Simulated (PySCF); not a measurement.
**Bi³⁺: ionisation energy in aug-cc-pVQZ-PP plus 1 even-tempered diffuse shell per l with ECP60**

Each state of bismuth is computed at each level; their differences give the ionisation energy. How far do the methods differ?

Method: unrestricted determinants in a Gaussian basis, no spin-orbit coupling in the energies. Code: PySCF 2.14.0.

## Step 1: The system

| Quantity | Value |
| --- | --- |
| Element | bismuth (Z = 83) |
| Basis | aug-cc-pVQZ-PP with one added diffuse shell each of s, p, d, f, g type with ECP60MDF (8s8p6d4f3g, 117 functions) |
| Hamiltonian | a scalar-relativistic core potential |
| State 1 | Bi³⁺: [Xe] 4f14 5d10 6s2, closed-shell 1S |
| Needed too, but not shown | Bi²⁺ [Xe] 4f14 5d10 6s2 6p1 (2P) |
| Methods | UHF, LDA, PBE, PBE0, r2SCAN, MN15, LC-wPBE, revPBE, MP2 |
| Core shells frozen in the correlated runs | valence: 5s2 5p6 5d10 (for Bi³⁺) |

Outer shells as boxes (Hund's rule):

Bi3+ [Xe] 4f14 5d10 6s2
```
[Xe] core
4f [↑↓][↑↓][↑↓][↑↓][↑↓][↑↓][↑↓]
5d [↑↓][↑↓][↑↓][↑↓][↑↓]
6s [↑↓]
```

The runs were made by one driver on top of PySCF. The scripts below give each run's settings (the driver also hands on starting orbitals that pick excited configurations), and the logs come from the driver's own runs. The driver starts from symmetry-adapted Hartree-Fock orbitals, holds the occupation by maximum overlap and uses a logarithmic radial grid for functionals, so a plain start would take other cycles.

The integrals over 117 functions and the set-up took 1.8 s of CPU time.

## Step 2: Bi³⁺: the ladder of methods

Level: UHF.

input.py reads:

```python
from pyscf import gto, scf, dft, mp, cc
import basis_set_exchange as bse
txt = bse.get_basis("aug-cc-pVQZ-PP", elements=["Bi"], fmt="nwchem", header=False, augment_diffuse=1)
cut = txt.index("\nECP")
mol = gto.M(atom="Bi 0 0 0", charge=3, spin=0, symmetry="D2h",
            basis=gto.basis.parse(txt[:cut]),
            ecp={"Bi": gto.basis.parse_ecp(txt[cut:])})
mf = scf.UHF(mol)
mf.irrep_nelec = {'Ag': (4, 4), 'B1g': (1, 1), 'B2g': (1, 1), 'B3g': (1, 1), 'B1u': (1, 1), 'B2u': (1, 1), 'B3u': (1, 1)}
mf.kernel()
```

What it wrote:

```text
damping factor = 0
level_shift factor = 0
DIIS = <class 'pyscf.scf.diis.CDIIS'>
diis_start_cycle = 1
diis_space = 10
diis_damp = 0
SCF conv_tol = 1e-09
SCF conv_tol_grad = None
number electrons alpha = 10  beta = 10
cycle= 1 E= -211.883261066488  delta_E= -2e-11  |g|= 1.2e-06  |ddm|= 1.73e-05
converged SCF energy = -211.883261066488  <S^2> = -3.5527137e-15  2S+1 = 1
```

It used 1.2 s of CPU time after the integrals (shared host).

Orbital energies by shell (radii are means over both spins):

| shell | electrons | mean orbital energy (eV) | spread (eV) | rms radius (bohr) |
| --- | --- | --- | --- | --- |
| 5s | 2 | -209.89 | 0 | 0.899 |
| 5p | 6 | -143.92 | 0 | 1.02 |
| 5d | 10 | -63.552 | 0 | 1.30 |
| 6s | 2 | -42.875 | 0 | 2.18 |

⟨S²⟩ = 0.000, ⟨L²⟩ = 0.00.

Energies and moments cover only the electrons outside the core potential. The p, d and f levels are scalar averages; spin-orbit coupling splits them strongly at this Z.

Level: LDA.

input.py, as changed from the run before:

```diff
@@ -7,3 +7,3 @@
             ecp={"Bi": gto.basis.parse_ecp(txt[cut:])})
-mf = scf.UHF(mol)
+mf = dft.UKS(mol, xc="LDA,VWN")
 mf.irrep_nelec = {'Ag': (4, 4), 'B1g': (1, 1), 'B2g': (1, 1), 'B3g': (1, 1), 'B1u': (1, 1), 'B2u': (1, 1), 'B3u': (1, 1)}
```

What it wrote:

```text
damping factor = 0
level_shift factor = 0
DIIS = <class 'pyscf.scf.diis.CDIIS'>
diis_start_cycle = 1
diis_space = 10
diis_damp = 0
SCF conv_tol = 1e-09
SCF conv_tol_grad = None
number electrons alpha = 10  beta = 10
XC functionals = LDA,VWN
    P. A. M. Dirac.,  Math. Proc. Cambridge Philos. Soc. 26, 376 (1930)
    F. Bloch.,  Z. Phys. 57, 545 (1929)
    S. H. Vosko, L. Wilk, and M. Nusair.,  Can. J. Phys. 58, 1200 (1980)
cycle= 1 E= -212.538037267995  delta_E= -0.0122  |g|= 0.0613  |ddm|= 0.664
cycle= 2 E= -212.538388909669  delta_E= -0.000352  |g|= 0.0461  |ddm|= 0.208
cycle= 3 E= -212.538830320117  delta_E= -0.000441  |g|= 0.000158  |ddm|= 0.0945
cycle= 4 E= -212.538830326221  delta_E= -6.1e-09  |g|= 6.95e-06  |ddm|= 0.000411
cycle= 5 E= -212.538830326232  delta_E= -1.12e-11  |g|= 6.03e-08  |ddm|= 1.54e-05
converged SCF energy = -212.538830326232  <S^2> = -1.0658141e-14  2S+1 = 1
```

It used 0.68 s of CPU time after the integrals (shared host).

Level: PBE.

input.py, as changed from the run before:

```diff
@@ -7,3 +7,3 @@
             ecp={"Bi": gto.basis.parse_ecp(txt[cut:])})
-mf = dft.UKS(mol, xc="LDA,VWN")
+mf = dft.UKS(mol, xc="PBE")
 mf.irrep_nelec = {'Ag': (4, 4), 'B1g': (1, 1), 'B2g': (1, 1), 'B3g': (1, 1), 'B1u': (1, 1), 'B2u': (1, 1), 'B3u': (1, 1)}
```

What it wrote:

```text
damping factor = 0
level_shift factor = 0
DIIS = <class 'pyscf.scf.diis.CDIIS'>
diis_start_cycle = 1
diis_space = 10
diis_damp = 0
SCF conv_tol = 1e-09
SCF conv_tol_grad = None
number electrons alpha = 10  beta = 10
XC functionals = PBE
    J. P. Perdew, K. Burke, and M. Ernzerhof.,  Phys. Rev. Lett. 77, 3865 (1996)
    J. P. Perdew, K. Burke, and M. Ernzerhof.,  Phys. Rev. Lett. 78, 1396 (1997)
    J. P. Perdew, K. Burke, and M. Ernzerhof.,  Phys. Rev. Lett. 77, 3865 (1996)
    J. P. Perdew, K. Burke, and M. Ernzerhof.,  Phys. Rev. Lett. 78, 1396 (1997)
cycle= 1 E= -212.875171105913  delta_E= -0.00963  |g|= 0.0123  |ddm|= 0.694
cycle= 2 E= -212.87518626677  delta_E= -1.52e-05  |g|= 0.00912  |ddm|= 0.0439
cycle= 3 E= -212.875203770982  delta_E= -1.75e-05  |g|= 3e-05  |ddm|= 0.0189
cycle= 4 E= -212.875203771233  delta_E= -2.51e-10  |g|= 2.5e-06  |ddm|= 7.77e-05
converged SCF energy = -212.875203771233  <S^2> = -8.8817842e-15  2S+1 = 1
```

It used 0.96 s of CPU time after the integrals (shared host).

Level: PBE0.

input.py, as changed from the run before:

```diff
@@ -7,3 +7,3 @@
             ecp={"Bi": gto.basis.parse_ecp(txt[cut:])})
-mf = dft.UKS(mol, xc="PBE")
+mf = dft.UKS(mol, xc="PBE0")
 mf.irrep_nelec = {'Ag': (4, 4), 'B1g': (1, 1), 'B2g': (1, 1), 'B3g': (1, 1), 'B1u': (1, 1), 'B2u': (1, 1), 'B3u': (1, 1)}
```

What it wrote:

```text
damping factor = 0
level_shift factor = 0
DIIS = <class 'pyscf.scf.diis.CDIIS'>
diis_start_cycle = 1
diis_space = 10
diis_damp = 0
SCF conv_tol = 1e-09
SCF conv_tol_grad = None
number electrons alpha = 10  beta = 10
XC functionals = PBE0
    C. Adamo and V. Barone.,  J. Chem. Phys. 110, 6158 (1999)
    M. Ernzerhof and G. E. Scuseria.,  J. Chem. Phys. 110, 5029 (1999)
cycle= 1 E= -212.849899540983  delta_E= -0.00557  |g|= 0.0074  |ddm|= 0.526
cycle= 2 E= -212.849920084703  delta_E= -2.05e-05  |g|= 0.00183  |ddm|= 0.0446
cycle= 3 E= -212.849920736598  delta_E= -6.52e-07  |g|= 0.000797  |ddm|= 0.00433
cycle= 4 E= -212.84992086565  delta_E= -1.29e-07  |g|= 2.24e-06  |ddm|= 0.00201
cycle= 5 E= -212.849920865652  delta_E= -1.82e-12  |g|= 4.79e-08  |ddm|= 9.99e-06
converged SCF energy = -212.849920865652  <S^2> = -1.4210855e-14  2S+1 = 1
```

CPU time 1.8 s on a shared host, the integrals not counted.

Level: r2SCAN.

input.py, as changed from the run before:

```diff
@@ -7,3 +7,3 @@
             ecp={"Bi": gto.basis.parse_ecp(txt[cut:])})
-mf = dft.UKS(mol, xc="PBE0")
+mf = dft.UKS(mol, xc="R2SCAN")
 mf.irrep_nelec = {'Ag': (4, 4), 'B1g': (1, 1), 'B2g': (1, 1), 'B3g': (1, 1), 'B1u': (1, 1), 'B2u': (1, 1), 'B3u': (1, 1)}
```

What it wrote:

```text
damping factor = 0
level_shift factor = 0
DIIS = <class 'pyscf.scf.diis.CDIIS'>
diis_start_cycle = 1
diis_space = 10
diis_damp = 0
SCF conv_tol = 1e-09
SCF conv_tol_grad = None
number electrons alpha = 10  beta = 10
XC functionals = R2SCAN
    J. W. Furness, A. D. Kaplan, J. Ning, J. P. Perdew, and J. Sun.,  J. Phys. Chem. Lett. 11, 8208-8215 (2020)
    J. W. Furness, A. D. Kaplan, J. Ning, J. P. Perdew, and J. Sun.,  J. Phys. Chem. Lett. 11, 9248-9248 (2020)
    J. W. Furness, A. D. Kaplan, J. Ning, J. P. Perdew, and J. Sun.,  J. Phys. Chem. Lett. 11, 8208-8215 (2020)
    J. W. Furness, A. D. Kaplan, J. Ning, J. P. Perdew, and J. Sun.,  J. Phys. Chem. Lett. 11, 9248-9248 (2020)
cycle= 1 E= -212.939250326782  delta_E= -0.00757  |g|= 0.00743  |ddm|= 0.623
cycle= 2 E= -212.939284645429  delta_E= -3.43e-05  |g|= 0.00158  |ddm|= 0.0787
cycle= 3 E= -212.939285264636  delta_E= -6.19e-07  |g|= 0.000877  |ddm|= 0.0098
cycle= 4 E= -212.939285426883  delta_E= -1.62e-07  |g|= 3.35e-05  |ddm|= 0.00275
cycle= 5 E= -212.93928542713  delta_E= -2.47e-10  |g|= 9.53e-07  |ddm|= 4.39e-05
converged SCF energy = -212.93928542713  <S^2> = -1.0658141e-14  2S+1 = 1
```

It used 2.5 s of CPU time after the integrals (shared host).

Level: MN15.

input.py, as changed from the run before:

```diff
@@ -7,3 +7,3 @@
             ecp={"Bi": gto.basis.parse_ecp(txt[cut:])})
-mf = dft.UKS(mol, xc="R2SCAN")
+mf = dft.UKS(mol, xc="MN15")
 mf.irrep_nelec = {'Ag': (4, 4), 'B1g': (1, 1), 'B2g': (1, 1), 'B3g': (1, 1), 'B1u': (1, 1), 'B2u': (1, 1), 'B3u': (1, 1)}
```

What it wrote:

```text
damping factor = 0
level_shift factor = 0
DIIS = <class 'pyscf.scf.diis.CDIIS'>
diis_start_cycle = 1
diis_space = 10
diis_damp = 0
SCF conv_tol = 1e-09
SCF conv_tol_grad = None
number electrons alpha = 10  beta = 10
XC functionals = MN15
    H. S. Yu, X. He, S. L. Li, and D. G. Truhlar.,  Chem. Sci. 7, 5032-5051 (2016)
    H. S. Yu, X. He, S. L. Li, and D. G. Truhlar.,  Chem. Sci. 7, 5032-5051 (2016)
cycle= 1 E= -212.416412353589  delta_E= -0.0169  |g|= 0.0955  |ddm|= 1.18
cycle= 2 E= -212.417615241037  delta_E= -0.0012  |g|= 0.0601  |ddm|= 0.428
cycle= 3 E= -212.418314019348  delta_E= -0.000699  |g|= 0.000842  |ddm|= 0.142
cycle= 4 E= -212.418314591971  delta_E= -5.73e-07  |g|= 3.17e-05  |ddm|= 0.00874
cycle= 5 E= -212.418314592752  delta_E= -7.81e-10  |g|= 2.43e-06  |ddm|= 0.000485
converged SCF energy = -212.418314592752  <S^2> = -8.8817842e-15  2S+1 = 1
```

It used 3.1 s of CPU time after the integrals (shared host).

Level: LC-wPBE.

input.py, as changed from the run before:

```diff
@@ -7,3 +7,3 @@
             ecp={"Bi": gto.basis.parse_ecp(txt[cut:])})
-mf = dft.UKS(mol, xc="MN15")
+mf = dft.UKS(mol, xc="LC_WPBE")
 mf.irrep_nelec = {'Ag': (4, 4), 'B1g': (1, 1), 'B2g': (1, 1), 'B3g': (1, 1), 'B1u': (1, 1), 'B2u': (1, 1), 'B3u': (1, 1)}
```

What it wrote:

```text
damping factor = 0
level_shift factor = 0
DIIS = <class 'pyscf.scf.diis.CDIIS'>
diis_start_cycle = 1
diis_space = 10
diis_damp = 0
SCF conv_tol = 1e-09
SCF conv_tol_grad = None
number electrons alpha = 10  beta = 10
XC functionals = LC_WPBE
    O. A. Vydrov and G. E. Scuseria.,  J. Chem. Phys. 125, 234109 (2006)
cycle= 1 E= -212.874534030554  delta_E= -0.00695  |g|= 0.0164  |ddm|= 0.664
cycle= 2 E= -212.874693051219  delta_E= -0.000159  |g|= 0.00275  |ddm|= 0.103
cycle= 3 E= -212.874698625226  delta_E= -5.57e-06  |g|= 0.000409  |ddm|= 0.0223
cycle= 4 E= -212.874698665513  delta_E= -4.03e-08  |g|= 8.75e-05  |ddm|= 0.00126
cycle= 5 E= -212.874698667885  delta_E= -2.37e-09  |g|= 2.02e-06  |ddm|= 0.000278
cycle= 6 E= -212.874698667888  delta_E= -2.64e-12  |g|= 6.91e-08  |ddm|= 1.82e-05
converged SCF energy = -212.874698667888  <S^2> = -7.1054274e-15  2S+1 = 1
```

It used 4.1 s of CPU time after the integrals (shared host).

Level: revPBE.

input.py, as changed from the run before:

```diff
@@ -7,3 +7,3 @@
             ecp={"Bi": gto.basis.parse_ecp(txt[cut:])})
-mf = dft.UKS(mol, xc="LC_WPBE")
+mf = dft.UKS(mol, xc="PBE_R,PBE")
 mf.irrep_nelec = {'Ag': (4, 4), 'B1g': (1, 1), 'B2g': (1, 1), 'B3g': (1, 1), 'B1u': (1, 1), 'B2u': (1, 1), 'B3u': (1, 1)}
```

What it wrote:

```text
damping factor = 0
level_shift factor = 0
DIIS = <class 'pyscf.scf.diis.CDIIS'>
diis_start_cycle = 1
diis_space = 10
diis_damp = 0
SCF conv_tol = 1e-09
SCF conv_tol_grad = None
number electrons alpha = 10  beta = 10
XC functionals = PBE_R,PBE
    Y. Zhang and W. Yang.,  Phys. Rev. Lett. 80, 890 (1998)
    J. P. Perdew, K. Burke, and M. Ernzerhof.,  Phys. Rev. Lett. 77, 3865 (1996)
    J. P. Perdew, K. Burke, and M. Ernzerhof.,  Phys. Rev. Lett. 78, 1396 (1997)
cycle= 1 E= -212.938103265817  delta_E= -0.00964  |g|= 0.00462  |ddm|= 0.75
cycle= 2 E= -212.938105364643  delta_E= -2.1e-06  |g|= 0.00315  |ddm|= 0.0212
cycle= 3 E= -212.938107435271  delta_E= -2.07e-06  |g|= 0.000102  |ddm|= 0.00674
cycle= 4 E= -212.938107437624  delta_E= -2.35e-09  |g|= 2.31e-06  |ddm|= 0.000242
cycle= 5 E= -212.938107437625  delta_E= -1.62e-12  |g|= 4.96e-08  |ddm|= 5.58e-06
converged SCF energy = -212.938107437625  <S^2> = -1.4210855e-14  2S+1 = 1
```

It used 1.1 s of CPU time after the integrals (shared host).

Level: MP2 (valence).

input.py, as changed from the run before:

```diff
@@ -7,4 +7,5 @@
             ecp={"Bi": gto.basis.parse_ecp(txt[cut:])})
-mf = dft.UKS(mol, xc="PBE_R,PBE")
+mf = scf.UHF(mol)
 mf.irrep_nelec = {'Ag': (4, 4), 'B1g': (1, 1), 'B2g': (1, 1), 'B3g': (1, 1), 'B1u': (1, 1), 'B2u': (1, 1), 'B3u': (1, 1)}
 mf.kernel()
+mp.UMP2(mf, frozen=9).kernel()
```

This step left no log, only its results.

It used 0.42 s of CPU time after the integrals (shared host).

With 2 electrons correlated, the MP2 correlation energy is -0.02248 hartree (0.00000 same spin, -0.02248 opposite spin); the SCS form gives -0.02698. Largest pairs of shells: 6s-6s -0.0225.

Radial density 4πr²ρ of Bi³⁺ at UHF, valence electrons only:

| r (bohr) | density |
| --- | --- |
| 0.00845 | 1.99e-05 |
| 0.0142 | 4.31e-05 |
| 0.0239 | 8.20e-05 |
| 0.0402 | 0.000127 |
| 0.0676 | 0.000203 |
| 0.114 | 0.000731 |
| 0.191 | 0.00815 |
| 0.322 | 0.224 |
| 0.541 | 6.41 |
| 0.911 | 21.9 |
| 1.53 | 7.97 |
| 2.58 | 1.06 |
| 4.33 | 0.0224 |

## Step 3: Differences of total energies

Ionisation energy: Bi²⁺ [Xe] 4f14 5d10 6s2 6p1 (2P) → Bi³⁺ [Xe] 4f14 5d10 6s2 (1S).

| method | value (eV) | less the reference (eV) |
| --- | --- | --- |
| UHF | 23.052 | -2.519 |
| LDA | 23.883 | -1.688 |
| PBE | 23.638 | -1.933 |
| PBE0 | 23.665 | -1.906 |
| r2SCAN | 23.734 | -1.837 |
| MN15 | 23.749 | -1.822 |
| LC-wPBE | 23.771 | -1.799 |
| revPBE | 23.557 | -2.013 |
| MP2 (valence) | 23.280 | -2.291 |
| SCS-MP2 (valence) | 23.272 | -2.299 |

Reference: 25.571 eV (measured; NIST Atomic Spectra Database, ionization energies). The reference lies between the lowest fine-structure levels, while these numbers refer to the centres of the terms. Errors of the correlated levels include the incompleteness of this basis and the frozen core.

The differences also use runs on Bi²⁺ [Xe] 4f14 5d10 6s2 6p1 (2P), which are not shown here.

## Step 4: Outcome

| quantity | value |
| --- | --- |
| ionisation energy, Bi²⁺ | UHF 23.052, MP2 (valence) 23.280 eV; reference 25.571 |

**Reading.** The methods span 0.831 eV, from UHF (23.052) to LDA (23.883). The reference is uncertain or not like for like (spin-orbit coupling or other relativistic terms), so no ranking of close methods is drawn. All values hold for this basis alone; no basis-set limit was taken.
